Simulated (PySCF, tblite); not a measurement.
# C7H7BrSSi: geometry, infrared bands and NMR shifts

Wanted: the infrared bands and NMR shifts of C7H7BrSSi (`C#C[Si@](C)(Br)c1cccs1`), by calculation.

Programs: tblite 0.8.0 and PySCF 2.14.0, with density-fitted response routines of our own. Each step states its level of theory. These are calculated values for one molecule in the gas phase, unless marked as measured. Atoms count from 0, in the outputs and in this text.

## (1) Starting geometry

17 atoms, charge 0, multiplicity 1; geometry from: force field or distance geometry start.

Bonds of the start (Å): C0–C1 1.20, C1–Si2 1.82, Si2–C3 1.88, Si2–Br4 2.27, Si2–C5 1.84, C5–C6 1.36, C6–C7 1.36, C7–C8 1.37, C8–S9 1.91, S9–C5 1.72, C0–H10 1.06, C3–H11 1.08, C3–H12 1.13, C3–H13 1.10, C6–H14 1.12, C7–H15 1.10, C8–H16 1.09.

## (2) Geometry optimisation with GFN2-xTB

What the job is given:

```
{"job": {"kind": "relax", "xc": "GFN2-xTB", "basis": "xTB"}, "charge": 0, "multiplicity": 1}
C     -2.661000     2.070800    -0.757300
C     -2.072400     1.143600    -0.275800
Si    -1.175000    -0.250600     0.479600
C     -1.737800    -1.884100    -0.262800
Br    -1.554200    -0.420900     2.710000
C      0.622100    -0.091900     0.125100
C      1.415900     0.920400     0.556300
C      2.729000     0.858600     0.203700
C      3.072800    -0.232300    -0.556700
S      1.485900    -1.258000    -0.803700
H     -3.195000     2.883700    -1.178000
H     -1.209600    -2.137000    -1.171500
H     -1.453900    -2.655500     0.519800
H     -2.839600    -1.879800    -0.345100
H      1.016600     1.759500     1.176800
H      3.468300     1.615300     0.499700
H      4.080600    -0.430000    -0.930000
```

Launch:

```
$ OMP_NUM_THREADS=1 python probes_run.py task.json out
```

The driver reads the jobs from task.json and runs them one after another.

The program printed:

```text
step      E/eV     max force
  0    -749.05173    3.197
  1    -749.36823    2.371
  2    -749.53415    1.132
  3    -749.54467    3.567
  4    -749.62736    0.902
  5    -749.64921    0.427
  6    -749.67627    0.377
  7    -749.70249    0.356
  8    -749.70945    0.254
  9    -749.72122    0.248
 10    -749.72724    0.270
 11    -749.73190    0.224
 12    -749.73512    0.177
 13    -749.73806    0.200
 14    -749.74102    0.200
 15    -749.74421    0.170
 16    -749.74666    0.116
 17    -749.74793    0.082
 18    -749.74850    0.062
 19    -749.74889    0.057
 20    -749.74934    0.069
 21    -749.74980    0.078
 22    -749.75020    0.056
 23    -749.75054    0.054
 24    -749.75088    0.059
 25    -749.75120    0.059
 26    -749.75141    0.037
 27    -749.75153    0.028
 28    -749.75163    0.029
 29    -749.75179    0.042
 30    -749.75202    0.066
 31    -749.75232    0.071
 32    -749.75262    0.048
 33    -749.75290    0.038
 34    -749.75318    0.049
 35    -749.75345    0.051
 36    -749.75365    0.043
 37    -749.75380    0.025
 38    -749.75391    0.034
 39    -749.75402    0.030
 40    -749.75412    0.032
 41    -749.75419    0.023
 42    -749.75426    0.022
 43    -749.75434    0.025
 44    -749.75444    0.034
 45    -749.75457    0.040
 46    -749.75475    0.036
 47    -749.75501    0.057
 48    -749.75536    0.064
 49    -749.75575    0.048
 50    -749.75609    0.047
 51    -749.75636    0.036
 52    -749.75663    0.052
 53    -749.75698    0.053
 54    -749.75742    0.077
 55    -749.75782    0.082
 56    -749.75813    0.064
 57    -749.75843    0.058
 58    -749.75850    0.074
 59    -749.75894    0.054
 60    -749.75917    0.038
 61    -749.75955    0.027
 62    -749.75982    0.031
 63    -749.76019    0.041
 64    -749.76039    0.044
 65    -749.76069    0.037
 66    -749.76085    0.029
 67    -749.76099    0.022
 68    -749.76108    0.025
 69    -749.76117    0.030
 70    -749.76129    0.038
 71    -749.76146    0.037
 72    -749.76175    0.043
 73    -749.76201    0.053
 74    -749.76239    0.056
 75    -749.76272    0.041
 76    -749.76297    0.039
 77    -749.76315    0.036
 78    -749.76332    0.041
 79    -749.76344    0.048
 80    -749.76370    0.029
 81    -749.76397    0.034
 82    -749.76438    0.055
 83    -749.76470    0.064
 84    -749.76497    0.038
 85    -749.76511    0.027
 86    -749.76521    0.026
 87    -749.76533    0.039
 88    -749.76552    0.045
 89    -749.76574    0.033
 90    -749.76595    0.029
 91    -749.76610    0.032
 92    -749.76624    0.034
 93    -749.76638    0.033
 94    -749.76653    0.025
 95    -749.76675    0.029
 96    -749.76695    0.035
 97    -749.76704    0.024
 98    -749.76713    0.019
 99    -749.76721    0.032
100    -749.76729    0.025
101    -749.76735    0.018
102    -749.76739    0.018
103    -749.76744    0.020
104    -749.76750    0.028
105    -749.76761    0.037
106    -749.76775    0.055
107    -749.76791    0.061
108    -749.76812    0.046
109    -749.76846    0.040
110    -749.76875    0.040
111    -749.76905    0.064
112    -749.76948    0.052
113    -749.77058    0.073
114    -749.77172    0.080
115    -749.77286    0.162
116    -749.77178    0.217
117    -749.77486    0.116
118    -749.77502    0.131
119    -749.77613    0.053
120    -749.77680    0.067
121    -749.77756    0.069
122    -749.77822    0.088
123    -749.77851    0.061
124    -749.77876    0.026
125    -749.77896    0.054
126    -749.77907    0.050
127    -749.77921    0.029
128    -749.77929    0.034
129    -749.77938    0.026
130    -749.77956    0.028
131    -749.77967    0.029
132    -749.77983    0.024
133    -749.77996    0.032
134    -749.78008    0.042
135    -749.78018    0.039
136    -749.78027    0.034
137    -749.78037    0.023
138    -749.78047    0.024
139    -749.78055    0.029
140    -749.78068    0.028
141    -749.78081    0.029
142    -749.78095    0.026
143    -749.78107    0.035
144    -749.78120    0.030
145    -749.78126    0.055
146    -749.78141    0.021
147    -749.78148    0.017
148    -749.78153    0.015
149    -749.78156    0.013
150    -749.78158    0.008
```

Hardware: 1 thread of Arm Neoverse N1, shared host.

Step by step: (not every step is listed)

| step | energy from step 0 (eV) | largest force (eV/Å) |
| --- | --- | --- |
| 0 | 0.0000 | 3.1970 |
| 1 | -0.3165 | 2.3714 |
| 2 | -0.4824 | 1.1318 |
| 3 | -0.4929 | 3.5671 |
| 4 | -0.5756 | 0.9023 |
| 5 | -0.5975 | 0.4275 |
| 6 | -0.6245 | 0.3770 |
| 7 | -0.6508 | 0.3560 |
| 8 | -0.6577 | 0.2543 |
| 21 | -0.6981 | 0.0779 |
| 34 | -0.7015 | 0.0493 |
| 47 | -0.7033 | 0.0565 |
| 60 | -0.7074 | 0.0383 |
| 73 | -0.7103 | 0.0526 |
| 86 | -0.7135 | 0.0262 |
| 99 | -0.7155 | 0.0322 |
| 112 | -0.7178 | 0.0525 |
| 125 | -0.7272 | 0.0543 |
| 138 | -0.7287 | 0.0244 |
| 145 | -0.7295 | 0.0555 |
| 146 | -0.7297 | 0.0212 |
| 147 | -0.7297 | 0.0168 |
| 148 | -0.7298 | 0.0151 |
| 149 | -0.7298 | 0.0130 |
| 150 | -0.7298 | 0.0082 |

Close pairs (by a distance rule), those that changed most:

| bond | before (Å) | after (Å) | change (Å) |
| --- | --- | --- | --- |
| C8–S9 | 1.906 | 1.715 | -0.190 |
| C6–C7 | 1.361 | 1.410 | +0.049 |
| C3–H12 | 1.135 | 1.088 | -0.047 |
| C6–H14 | 1.117 | 1.076 | -0.041 |
| Si2–C5 | 1.839 | 1.869 | +0.030 |
| C1–Si2 | 1.822 | 1.850 | +0.028 |
| C7–H15 | 1.099 | 1.075 | -0.023 |
| C8–H16 | 1.093 | 1.072 | -0.021 |

The end geometry stands in the next job.

## (3) Harmonic vibrations with GFN2-xTB

What the job is given:

```
{"job": {"kind": "ir", "xc": "GFN2-xTB", "basis": "xTB"}, "charge": 0, "multiplicity": 1}
C     -2.718166     1.926589    -1.197949
C     -2.116067     1.082256    -0.590053
Si    -1.180760    -0.185351     0.379946
C     -1.766861    -1.942249    -0.006131
Br    -1.594391     0.244480     2.550083
C      0.656085     0.060419     0.140735
C      1.583259     0.583138     0.994621
C      2.879294     0.645129     0.443092
C      2.924773     0.171851    -0.828722
S      1.389010    -0.360521    -1.376208
H     -3.247847     2.659983    -1.735134
H     -1.574575    -2.191937    -1.045347
H     -1.257248    -2.675179     0.615103
H     -2.834487    -2.042144     0.170417
H      1.345387     0.911292     1.991398
H      3.736509     1.024504     0.969844
H      3.769088     0.099771    -1.485604
```

The program printed:

```text
mode    cm-1     km/mol
  1      20.9      1.35
  2      55.1      0.09
  3      76.4      3.20
  4      81.6      1.82
  5     109.6      0.11
  6     117.4      2.13
  7     131.9      2.48
  8     184.0      4.90
  9     205.8     11.62
 10     261.4     21.39
 11     269.0     25.72
 12     351.2     25.17
 13     428.6      9.59
 14     441.6     88.95
 15     531.2      1.61
 16     625.5      8.85
 17     672.9     30.55
 18     680.5     30.35
 19     682.1     38.97
 20     733.6     16.88
 21     748.2     11.71
 22     779.2     95.63
 23     822.9      5.02
 24     827.2    131.88
 25     830.1    111.35
 26     850.4      9.79
 27     855.7      0.20
 28    1000.2    103.68
 29    1077.6      2.32
 30    1105.1      7.16
 31    1192.3     18.41
 32    1331.5      5.05
 33    1374.9     22.68
 34    1438.8     32.67
 35    1468.6      0.28
 36    1471.7      1.33
 37    1539.9     24.11
 38    2206.6     50.97
 39    3025.4     17.30
 40    3037.2     21.44
 41    3044.1     13.87
 42    3122.6     16.79
 43    3132.5     21.94
 44    3161.0     11.38
 45    3358.9      0.06
```

Hardware: 1 thread of Arm Neoverse N1, shared host.

The strongest bands and the atoms that carry them (share of the mass-weighted mode):

| cm⁻¹ | km/mol | atoms |
| --- | --- | --- |
| 442 | 89.0 | Si2 66 % |
| 682 | 39.0 | H10 73 %, C0 16 % |
| 779 | 95.6 | Si2 40 %, C3 39 % |
| 827 | 131.9 | H11 40 %, H13 30 %, C3 17 % |
| 830 | 111.3 | H12 44 %, H13 16 %, C3 16 %, Si2 11 % |
| 1000 | 103.7 | C5 58 %, C6 10 % |
| 1439 | 32.7 | C7 33 %, C6 25 %, C5 21 %, C8 19 % |
| 2207 | 51.0 | C1 56 %, C0 35 % |

## (4) NMR shieldings: PBE0/pcSseg-1

Same as in step 3 but for these lines:

```diff
@@ -1,2 +1,2 @@
-{"job": {"kind": "ir", "xc": "GFN2-xTB", "basis": "xTB"}, "charge": 0, "multiplicity": 1}
+{"job": {"kind": "nmr", "xc": "PBE0", "basis": "pcSseg-1"}, "charge": 0, "multiplicity": 1}
 C     -2.718166     1.926589    -1.197949
```

Level: GIAO PBE0/pcSseg-1 NMR shielding, non-relativistic, gas phase.

The program printed:

```text
coarse grid: 73624 points
cycle   1  E = -3531.5000441731  dE =  3.117e-01  |g| = 8.528e-01  |ddm| = 4.338e+00
cycle   2  E = -3531.4811067493  dE =  1.894e-02  |g| = 6.722e-01  |ddm| = 1.199e+00
cycle   3  E = -3531.5645280336  dE = -8.342e-02  |g| = 2.466e-01  |ddm| = 8.712e-01
cycle   4  E = -3531.5799729859  dE = -1.544e-02  |g| = 8.098e-02  |ddm| = 3.479e-01
cycle   5  E = -3531.5816793943  dE = -1.706e-03  |g| = 1.422e-02  |ddm| = 9.608e-02
cycle   6  E = -3531.5817140674  dE = -3.467e-05  |g| = 8.118e-03  |ddm| = 1.718e-02
cycle   7  E = -3531.5817296747  dE = -1.561e-05  |g| = 2.278e-03  |ddm| = 7.545e-03
cycle   8  E = -3531.5817308528  dE = -1.178e-06  |g| = 8.454e-04  |ddm| = 2.501e-03
final grid: 152808 points
cycle   9  E = -3531.5817485208  dE =  3.163e-07  |g| = 1.442e-03  |ddm| = 2.945e-03
cycle  10  E = -3531.5817468230  dE =  1.698e-06  |g| = 2.925e-03  |ddm| = 3.683e-03
cycle  11  E = -3531.5817490261  dE = -2.203e-06  |g| = 4.006e-04  |ddm| = 2.471e-03
cycle  12  E = -3531.5817490670  dE = -4.086e-08  |g| = 3.285e-05  |ddm| = 3.367e-04
cycle  13  E = -3531.5817490673  dE = -2.719e-10  |g| = 7.641e-06  |ddm| = 3.762e-05
converged SCF energy = -3531.5817490673

GIAO shielding tensors (ppm)
atom      isotropic    diamagn.    paramagn.     s11        s22        s33       span
  0 C       81.473     260.307    -178.834      4.891      6.317    233.209    228.318
  1 C       96.417     259.857    -163.440     -4.657      1.570    292.338    296.994
  2 Si     356.116     878.409    -522.293    299.613    371.038    397.697     98.083
  3 C      178.571     253.347     -74.776    169.359    174.490    191.865     22.505
  4 Br    2595.876    3125.585    -529.709   2410.240   2510.737   2866.653    456.413
  5 C       44.695     264.645    -219.949    -23.591     16.971    140.705    164.296
  6 C       43.451     250.229    -206.779    -41.235     25.382    146.206    187.441
  7 C       55.234     255.117    -199.882    -26.519     40.431    151.790    178.309
  8 C       43.864     263.985    -220.122    -47.790     38.634    140.747    188.537
  9 S      253.700    1058.210    -804.511     91.288    265.585    404.226    312.938
 10 H       29.466      32.928      -3.462     24.295     24.596     39.506     15.211
 11 H       30.917      30.130       0.788     25.685     29.001     38.066     12.381
 12 H       30.916      29.566       1.350     27.261     28.663     36.825      9.564
 13 H       30.730      26.774       3.956     26.089     28.557     37.545     11.456
 14 H       23.865      32.101      -8.236     18.567     23.515     29.512     10.945
 15 H       24.374      30.028      -5.654     20.864     25.195     27.063      6.199
 16 H       24.073      30.847      -6.774     20.957     23.676     27.586      6.630
```

Run time: 2 min. Hardware: 1 thread of Arm Neoverse N1, shared host; peak memory 1.2 GiB.

The references, computed at this level on geometries of the same kind, shield at (ppm): ¹H TMS 31.72, ¹³C TMS 186.9, ²⁹Si TMS 349.2, ³³S CS2 504, ⁷⁹Br HBr 2622. Their shielding less the atom's gives the shift. The references are single molecules in the gas phase. Atoms listed in one row are averaged.

| atoms | environment | σ (ppm) | δ (ppm) | δ scaled to CDCl3 |
| --- | --- | --- | --- | --- |
| C6 | aromatic CH | 43.5 | 143.5 | 138.1 |
| C8 | aromatic CH next to the ring sulfur | 43.9 | 143.1 | 133.3 |
| C5 | substituted aromatic carbon next to the ring sulfur | 44.7 | 142.2 | 132.5 |
| C7 | aromatic CH | 55.2 | 131.7 | 126.6 |
| C0 | terminal alkyne carbon | 81.5 | 105.5 | 101.0 |
| C1 | alkyne carbon | 96.4 | 90.5 | 86.4 |
| C3 | methyl carbon bonded to Si | 178.6 | 8.4 | 6.2 |
| H14 | hydrogen on an aromatic CH | 23.86 | 7.85 | 7.51 |
| H16 | hydrogen on an aromatic CH next to the ring sulfur | 24.07 | 7.64 | 7.31 |
| H15 | hydrogen on an aromatic CH | 24.37 | 7.34 | 7.03 |
| H10 | hydrogen on a terminal alkyne carbon | 29.47 | 2.25 | 2.23 |
| H11, H12, H13 | hydrogen on a methyl carbon bonded to Si | 30.85 | 0.86 | 0.92 |
| Si2 | silicon bonded to 3 C, Br | 356.1 | -7.0 | – |
| Br4 | bromine bonded to Si | 2596 | 26 | – |
| S9 | aromatic ring sulfur | 254 | 250 | – |

The scaled column applies a straight-line fit of computed shieldings to shifts measured in CDCl3, with any fitted terms for Cl, Br or S neighbours (root-mean-square error 0.16 ppm for H, 1.9 ppm for C).

Charges from the same density, by scheme (e):

| atoms | Mulliken | IAO | Hirshfeld | ESP fit |
| --- | --- | --- | --- | --- |
| C0 | -0.20 | -0.17 | -0.07 | -0.36 |
| C1 | -0.15 | -0.34 | -0.17 | -0.07 |
| Si2 | 1.20 | 1.03 | 0.38 | 0.37 |
| C3 | -0.62 | -0.72 | -0.21 | -0.56 |
| Br4 | -0.39 | -0.27 | -0.11 | -0.15 |
| C5 | -0.62 | -0.45 | -0.14 | -0.15 |
| C6 | -0.02 | -0.15 | -0.06 | -0.06 |
| C7 | -0.05 | -0.18 | -0.07 | -0.18 |
| C8 | -0.27 | -0.31 | -0.08 | -0.28 |
| S9 | 0.27 | 0.34 | 0.11 | 0.09 |

Mayer bond orders: C0–C1 2.54, C1–Si2 0.90, Si2–C3 1.00, Si2–Br4 0.89, Si2–C5 0.81, C5–C6 1.59, C6–C7 1.29, C7–C8 1.57, C8–S9 1.19, S9–C5 1.15.

Ring of atoms C5, C6, C7, C8, S9: NICS(0) -12.5, NICS(1) -11.8, NICS(1)zz -27.6 ppm (means of both faces).

## (5) Outcome

```
                                                              quantity                                             value
                             strongest single infrared mode (GFN2-xTB)                              827 cm⁻¹, 132 km/mol
                                          zero-point energy (GFN2-xTB)                                     70.7 kcal/mol
                                ¹³C shifts against TMS (PBE0/pcSseg-1)  143.5, 143.1, 142.2, 131.7, 105.5, 90.5, 8.4 ppm
¹H shifts against TMS (PBE0/pcSseg-1, means over atoms taken as alike)                  7.85, 7.64, 7.34, 2.25, 0.86 ppm
                               ²⁹Si shifts against TMS (PBE0/pcSseg-1)                                          -7.0 ppm
                               ⁷⁹Br shifts against HBr (PBE0/pcSseg-1)                                            26 ppm
                                ³³S shifts against CS2 (PBE0/pcSseg-1)                                           250 ppm
```

In words: The optimisation took 150 steps and gained 0.730 eV; among the close pairs (by a distance rule), C8–S9 changed most, from 1.906 to 1.715 Å. No mode is imaginary among the 45: a minimum at this level. GFN2-xTB is a fitted tight-binding method: band positions and strengths are rough. Its intensities can rank the bands wrongly. At PBE0/pcSseg-1: The largest span, 456 ppm, is at Br4, where the paramagnetic term is -530 ppm. NICS(1)zz of -28 ppm above the planar ring from C5 marks a diatropic (aromatic) ring current. Spin-orbit coupling is left out, which matters for shieldings and couplings at and beside the heavy atoms.
